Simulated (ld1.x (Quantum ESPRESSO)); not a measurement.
# Pseudopotential generation for platinum: ultrasoft, PBE

Do these settings give a usable potential? It is generated, then checked for transferability, scattering, ghosts and hardness.

The numbers are computed with ld1.x (Quantum ESPRESSO) 7.5 (PBE, scalar-relativistic, spin-unpolarised reference atom).

### Step 1. The design

The settings as typed:

```json
{
 "element": "platinum (Pt, Z = 78)",
 "type": "ultrasoft",
 "frozen core": "[Kr] 4d10 4f14",
 "valence charge": "18",
 "reference configuration": "5s2 5p6 5d9 6s1 6p0",
 "partial waves": "5s (bound): rcut 1.75, rcutus 2.00 bohr; 6s (bound): rcut 1.75, rcutus 2.00 bohr; 5p (bound): rcut 1.45, rcutus 1.80 bohr; 6p (bound, empty): rcut 1.45, rcutus 1.80 bohr; 5d (bound): rcut 1.75, rcutus 1.85 bohr; 5d channel at 3.35 Ry: rcut 1.75, rcutus 1.85 bohr",
 "local potential": "all-electron potential smoothed inside 1.45 bohr (lloc = -1)",
 "core correction": "a·sin(br)/r model core inside 1.45 bohr",
 "augmentation charge": "PSQ, radius 1.55 bohr"
}
```

### Step 2. The generation run

Pt.in reads:

```
 &input
   title='Pt', zed=78., rel=1, dft='PBE', iswitch=3,
   config='[Xe] 4f14 5d9 6s1 6p0',
   nld=3, rlderiv=2.20, eminld=-9.0, emaxld=5.0, deld=0.04
 /
 &inputp
   pseudotype=3, tm=.true., lloc=-1, rcloc=1.45,
   nlcc=.true., rcore=1.45,
   which_augfun='PSQ', rmatch_augfun=1.55,
   file_pseudopw='Pt.UPF', file_wfcaegen='ae.wfc', file_wfcncgen='nc.wfc', file_beta='beta', file_chi='chi', file_wfcusgen='us.wfc'
 /
6
5S  1  0   2.00   0.00  1.75  2.00  0.0
6S  2  0   1.00   0.00  1.75  2.00  0.0
5P  2  1   6.00   0.00  1.45  1.80  0.0
6P  3  1   0.00   0.00  1.45  1.80  0.0
5D  3  2   9.00   0.00  1.75  1.85  0.0
5D  3  2   0.00   3.35  1.75  1.85  0.0
 &test
   configts(1)='5s2 5p6 5d9 6s1 6p0'
 /
```

Started as:

```console
ld1.x < Pt.in > Pt.out
```

What the program wrote to Pt.out (without the banner and most projector matrices):

```text
     Program LD1 v.7.5
     --------------------------- All-electron run ----------------------------

     Pt
     scalar relativistic calculation

     atomic number is 78.00
     dft =PBE   lsd =0 sic =0 latt =0  beta=0.20 tr2=1.0E-14
     Exchange-correlation= PBE
                           (   1   4   3   4   0   0   0)
     mesh =1277 r(mesh) =  98.81913 a.u. xmin = -7.00 dx = 0.01250
     1 Ry =  13.60569312 eV, c = 137.03599908

     n l     nl                  e(Ry)          e(Ha)          e(eV)
     1 0     1S 1( 2.00)     -5765.1789     -2882.5894    -78439.2542
     2 0     2S 1( 2.00)     -1012.7710      -506.3855    -13779.4512
     2 1     2P 1( 6.00)      -877.5779      -438.7889    -11940.0552
     3 0     3S 1( 2.00)      -237.8928      -118.9464     -3236.6959
     3 1     3P 1( 6.00)      -198.5305       -99.2653     -2701.1453
     4 0     4S 1( 2.00)       -51.1201       -25.5601      -695.5248
     4 1     4P 1( 6.00)       -38.2145       -19.1072      -519.9347
     3 2     3D 1(10.00)      -155.8883       -77.9441     -2120.9682
     5 0     5S 1( 2.00)        -7.4835        -3.7418      -101.8186
     5 1     5P 1( 6.00)        -4.1173        -2.0586       -56.0182
     4 2     4D 1(10.00)       -22.5518       -11.2759      -306.8335
     4 3     4F 1(14.00)        -5.1506        -2.5753       -70.0775
     5 2     5D 1( 9.00)        -0.4514        -0.2257        -6.1410
     6 0     6S 1( 1.00)        -0.4159        -0.2080        -5.6590
     6 1     6P 1( 0.00)        -0.0618        -0.0309        -0.8404

     final scf error:  8.4E-15 reached in  33 iterations

     Etot =  -36827.040744 Ry,  -18413.520372 Ha, -501057.414987 eV

     Ekin =   41083.472486 Ry,   20541.736243 Ha,  558969.119073 eV
     Encl =  -91527.342179 Ry,  -45763.671089 Ha,-1245292.930048 eV
     Eh   =   14325.193858 Ry,    7162.596929 Ha,  194904.191556 eV
     Exc  =    -708.364909 Ry,    -354.182454 Ha,   -9637.795568 eV

     normalization and overlap integrals

     s(1S/1S) =  1.000000  <r> =   0.0171  <r2> =    0.0004  r(max) =   0.0106
     s(2S/2S) =  1.000000  <r> =   0.0723  <r2> =    0.0062  r(max) =   0.0612
     s(2P/2P) =  1.000000  <r> =   0.0652  <r2> =    0.0052  r(max) =   0.0507
     s(3S/3S) =  1.000000  <r> =   0.1871  <r2> =    0.0400  r(max) =   0.1726
     s(3P/3P) =  1.000000  <r> =   0.1882  <r2> =    0.0411  r(max) =   0.1726
     s(4S/4S) =  1.000000  <r> =   0.4150  <r2> =    0.1944  r(max) =   0.3890
     s(4P/4P) =  1.000000  <r> =   0.4419  <r2> =    0.2219  r(max) =   0.4089
     s(3D/3D) =  1.000000  <r> =   0.1704  <r2> =    0.0340  r(max) =   0.1396
     s(5S/5S) =  1.000000  <r> =   0.9525  <r2> =    1.0184  r(max) =   0.8657
     s(5P/5P) =  1.000000  <r> =   1.1047  <r2> =    1.3824  r(max) =   0.9810
     s(4D/4D) =  1.000000  <r> =   0.4682  <r2> =    0.2534  r(max) =   0.4193
     s(4F/4F) =  1.000000  <r> =   0.5162  <r2> =    0.3247  r(max) =   0.3842
     s(5D/5D) =  1.000000  <r> =   1.6991  <r2> =    3.5189  r(max) =   1.2596
     s(6S/6S) =  1.000000  <r> =   2.9330  <r2> =    9.9362  r(max) =   2.3828
     s(6P/6P) =  1.000000  <r> =   5.0579  <r2> =   31.0052  r(max) =   3.6906

     ------------------------ End of All-electron run ------------------------

     --------------------- Generating US pseudopotential ---------------------

      Generating local potential from pseudized AE potential:
      Matching radius rcloc =   1.4500

      Local pseudo, rcloc= 1.445 Estimated cut-off energy=    12.21 Ry

      Computing core charge for nlcc:

       r > 1.46 : true rho core
       r < 1.46 : rho core = a sin(br)/r    a=   0.65  b=   1.92

      Integrated core pseudo-charge :   0.59
      Wfc-us  5S rcutus= 2.000  Estimated cut-off energy=    14.83 Ry
      Wfc-us  6S rcutus= 2.000  Estimated cut-off energy=    30.03 Ry
      Wfc-us  5P rcutus= 1.810  Estimated cut-off energy=    26.40 Ry
      Wfc-us  6P rcutus= 1.810  Estimated cut-off energy=    48.80 Ry
      Wfc-us  5D rcutus= 1.856  Estimated cut-off energy=    33.56 Ry
      Wfc-us  5D rcutus= 1.856  Estimated cut-off energy=    59.72 Ry

     Q pseudized with Bessel functions
     Expected ecutrho=     207.9845 due to l1=  2   l2=  2

     ------------------- End of pseudopotential generation -------------------

     [... the all-electron block is printed once more ...]


     Computing logarithmic derivative in   2.19693
     Computing logarithmic derivative in   2.19693
     Computing the partial wave expansion
     R is outside the sphere for l=    0 j= 0.00
     R is outside the sphere for l=    0 j= 0.00
     R is outside the sphere for l=    1 j= 0.00
     R is outside the sphere for l=    1 j= 0.00
     R is outside the sphere for l=    2 j= 0.00
     R is outside the sphere for l=    2 j= 0.00

     ---------------------- Testing the pseudopotential ----------------------

     Pt
     scalar relativistic calculation

     atomic number is 78.00   valence charge is 18.00
     dft =PBE   lsd =0 sic =0 latt =0  beta=0.20 tr2=1.0E-14
     mesh =1277 r(mesh) =  98.81913 xmin = -7.00 dx = 0.01250

     n l     nl             e AE (Ry)        e PS (Ry)    De AE-PS (Ry)
     1 0     5S   1( 2.00)       -7.48353       -7.48350       -0.00003
     2 1     5P   1( 6.00)       -4.11726       -4.11724       -0.00002
     3 2     5D   1( 9.00)       -0.45135       -0.45134       -0.00001
     2 0     6S   1( 1.00)       -0.41593       -0.41593       -0.00000
     3 1     6P   1( 0.00)       -0.06177       -0.06177       -0.00000

     eps = 1.7E-17  iter =  6

     Etot =  -36827.040744 Ry,  -18413.520372 Ha, -501057.414987 eV
     Etotps =  -242.796643 Ry,    -121.398321 Ha,   -3303.416613 eV

     Ekin =      65.628057 Ry,      32.814028 Ha,     892.915198 eV
     Encl =    -523.811816 Ry,    -261.905908 Ha,   -7126.822821 eV
     Ehrt =     204.750009 Ry,     102.375004 Ha,    2785.765783 eV
     Ecxc =     -24.121839 Ry,     -12.060920 Ha,    -328.194343 eV
     (Ecc =      -0.375930 Ry,      -0.187965 Ha,      -5.114792 eV)
     Epseu=      34.758947 Ry,      17.379474 Ha,     472.919569 eV

     ---------------------- End of pseudopotential test ----------------------
```

Wall time 1.2 s (1 thread of Neoverse-V2, shared host). (Generation and the later configuration tests together.)

All-electron and pseudo partial waves u(r) = r·R(r), from the program's wave files:

```csv
r (bohr),5s AE,5s PS
0.100,0.2463,0.1741
0.200,0.0965,0.3410
0.300,-0.6341,0.4939
0.400,-0.5087,0.6270
0.500,0.0717,0.7353
0.600,0.6419,0.8157
0.700,1.0215,0.8664
0.800,1.1990,0.8873
0.900,1.2239,0.8800
1.000,1.1518,0.8474
1.100,1.0287,0.7938
1.200,0.8863,0.7240
1.300,0.7443,0.6435
1.400,0.6134,0.5577
1.500,0.4982,0.4718
1.600,0.4003,0.3902
1.700,0.3189,0.3161
1.800,0.2524,0.2521
1.900,0.1987,0.1987
2.000,0.1556,0.1556
2.100,0.1215,0.1215
2.200,0.0947,0.0947
2.300,0.0735,0.0735
2.400,0.0570,0.0570
2.500,0.0440,0.0440
2.600,0.0340,0.0340
```

### Step 3. Configuration tests

Pt.test.in reads:

```
 &input
   title='Pt', zed=78., rel=1, dft='PBE', iswitch=2,
   config='[Xe] 4f14 5d9 6s1 6p0'
 /
 &test
   file_pseudo='Pt.UPF', nconf=8,
   configts(1)='5s2 5p6 5d9 6s1 6p0',
   configts(2)='5s2 5p6 5d9 6s0 6p0',
   configts(3)='5s2 5p6 5d8 6s0 6p0',
   configts(4)='5s2 5p6 5d7 6s0 6p0',
   configts(5)='5s2 5p6 5d8 6s1 6p0',
   configts(6)='5s2 5p6 5d9 6s0.5 6p0',
   configts(7)='5s2 5p6 5d9 6s0 6p1',
   configts(8)='5s1 5p6 5d9 6s1 6p0'
 /
```

Started as:

```console
ld1.x < Pt.test.in > Pt.test.out
```

Pt.test.out, the pseudopotential blocks:

```text
     ---------------------- Testing the pseudopotential ----------------------

     Pt
     scalar relativistic calculation

     atomic number is 78.00   valence charge is 18.00
     dft =PBE   lsd =0 sic =0 latt =0  beta=0.20 tr2=1.0E-14
     mesh =1277 r(mesh) =  98.81913 xmin = -7.00 dx = 0.01250

     n l     nl             e AE (Ry)        e PS (Ry)    De AE-PS (Ry)
     1 0     5S   1( 2.00)       -7.48353       -7.48350       -0.00003
     2 1     5P   1( 6.00)       -4.11726       -4.11724       -0.00002
     3 2     5D   1( 9.00)       -0.45135       -0.45134       -0.00001
     2 0     6S   1( 1.00)       -0.41593       -0.41593       -0.00000
     3 1     6P   1( 0.00)       -0.06177       -0.06177       -0.00000

     eps = 9.7E-18  iter =  6

     Etot =  -36827.040744 Ry,  -18413.520372 Ha, -501057.414987 eV
     Etotps =  -242.796643 Ry,    -121.398321 Ha,   -3303.416613 eV

     Ekin =      65.628057 Ry,      32.814028 Ha,     892.915198 eV
     Encl =    -523.811816 Ry,    -261.905908 Ha,   -7126.822821 eV
     Ehrt =     204.750009 Ry,     102.375004 Ha,    2785.765784 eV
     Ecxc =     -24.121839 Ry,     -12.060920 Ha,    -328.194343 eV
     (Ecc =      -0.375930 Ry,      -0.187965 Ha,      -5.114792 eV)
     Epseu=      34.758947 Ry,      17.379474 Ha,     472.919569 eV

     ---------------------- End of pseudopotential test ----------------------

     ---------------------- Testing the pseudopotential ----------------------

     Pt
     [...]
     n l     nl             e AE (Ry)        e PS (Ry)    De AE-PS (Ry)
     1 0     5S   1( 2.00)       -8.08868       -8.08988        0.00119
     2 1     5P   1( 6.00)       -4.72626       -4.72563       -0.00063
     3 2     5D   1( 9.00)       -1.05131       -1.05130       -0.00001
     2 0     6S   1( 0.00)       -0.94666       -0.94724        0.00058
     3 1     6P   1( 0.00)       -0.48931       -0.48894       -0.00037

     eps = 2.2E-16  iter = 13

     Etot =  -36826.365005 Ry,  -18413.182502 Ha, -501048.221089 eV
     Etotps =  -242.120389 Ry,    -121.060195 Ha,   -3294.215716 eV
     dEtot_ae =       0.675739 Ry
     dEtot_ps =       0.676253 Ry,   Delta E=      -0.000514 Ry

     [...]
     ---------------------- End of pseudopotential test ----------------------
```

6 tests gave no usable energy difference (5s2 5p6 5d8 6s0 6p0; 5s2 5p6 5d7 6s0 6p0; 5s2 5p6 5d8 6s1 6p0; 5s2 5p6 5d9 6s0.5 6p0; others); the test run stopped with "negative rho".

Energies count from the reference configuration 5s2 5p6 5d9 6s1 6p0; the error is all-electron less pseudo.

```tsv
valence configuration	charge	ΔE all-electron (eV)	error AE − PS (meV)
5s2 5p6 5d9 6s0 6p0	+1	9.194	-7.0
```

### Step 4. Scattering by logarithmic derivatives

Taken from the files of the generation run. The phase is arctan(r·u′/u) with u = r·R, unwrapped, with energies in Ry. A pole is an energy at which the radial function vanishes at the test radius. The pseudo phase is shifted by a multiple of π to meet the all-electron one at the reference energy. Levels narrower than the energy grid can be missing from the poles. Left out: p, d, where the overlap operator is not positive , so their phases aren't trusted. The last column is the largest difference on the grid between −1 and +1 Ry.

```tsv
channel	radius (bohr)	reference (Ry)	poles AE	poles PS	window around the reference with phases within 0.05 rad (Ry)	largest difference near zero (rad)
s	2.20	-0.42	-7.43, 3.96	-7.43, 3.90	the whole range	0.001
```

Phases (rad) along the scan:

```
E (Ry)    s AE    s PS
 -9.00   1.396   1.396
 -8.52   1.385   1.385
 -8.04   1.363   1.362
 -7.56   0.866   0.865
 -7.08  -1.720  -1.720
 -6.60  -1.748  -1.748
 -6.12  -1.764  -1.764
 -5.64  -1.778  -1.778
 -5.16  -1.792  -1.792
 -4.68  -1.808  -1.809
 -4.20  -1.827  -1.828
 -3.72  -1.850  -1.851
 -3.24  -1.879  -1.879
 -2.76  -1.917  -1.917
 -2.28  -1.969  -1.970
 -1.80  -2.046  -2.047
 -1.32  -2.171  -2.171
 -0.84  -2.398  -2.398
 -0.36  -2.852  -2.852
  0.12  -3.550  -3.550
  0.60  -4.063  -4.064
  1.08  -4.322  -4.324
  1.56  -4.462  -4.464
  2.04  -4.548  -4.550
  2.52  -4.607  -4.609
  3.00  -4.650  -4.652
  3.48  -4.684  -4.687
  3.96  -4.713  -4.716
  4.44  -4.738  -4.742
  4.92  -4.761  -4.766
```

### Step 5. Cutoff and ghost test in a Bessel basis

This step uses the generator's waves and projectors in a separate script. Basis: spherical Bessel functions vanishing at 20 bohr, q² up to the cutoff; potential fixed at the reference.

No cutoffs are read. The overlap operator is not positive in p, d (lowest eigenvalue -0.183), so the test is not defined there. The ghost test is not conclusive.

### Step 6. Outcome

| quantity | value |
| --- | --- |
| cutoffs | not determined |
| bound ghosts | not determined |
| largest test error (AE − PS) | -7.0 meV, for 5s2 5p6 5d9 6s0 6p0 (6 tests unsolved) |
| largest phase difference near zero energy, channels read | 0.001 rad |
| lowest eigenvalue of the overlap (Bessel basis) | -0.183 (d) |
| density cutoff estimated by the generator | 208 Ry |

**Reading.** The overlap operator is not positive definite in p, d, so a plane-wave run would break down once the basis is large enough. The worst unpolarised test, 5s2 5p6 5d9 6s0 6p0, is off by 7.0 meV on 9.2 eV; by total energies transferability rates as good where solved. The test run broke off, so later configurations gave nothing; the verdict rests on few tests. No cutoffs are read. Ghosts could not be judged. Near zero energy the phases of the channels with partial waves that could be evaluated agree within 0.001 rad. All of this concerns the isolated atom, not yet a solid.
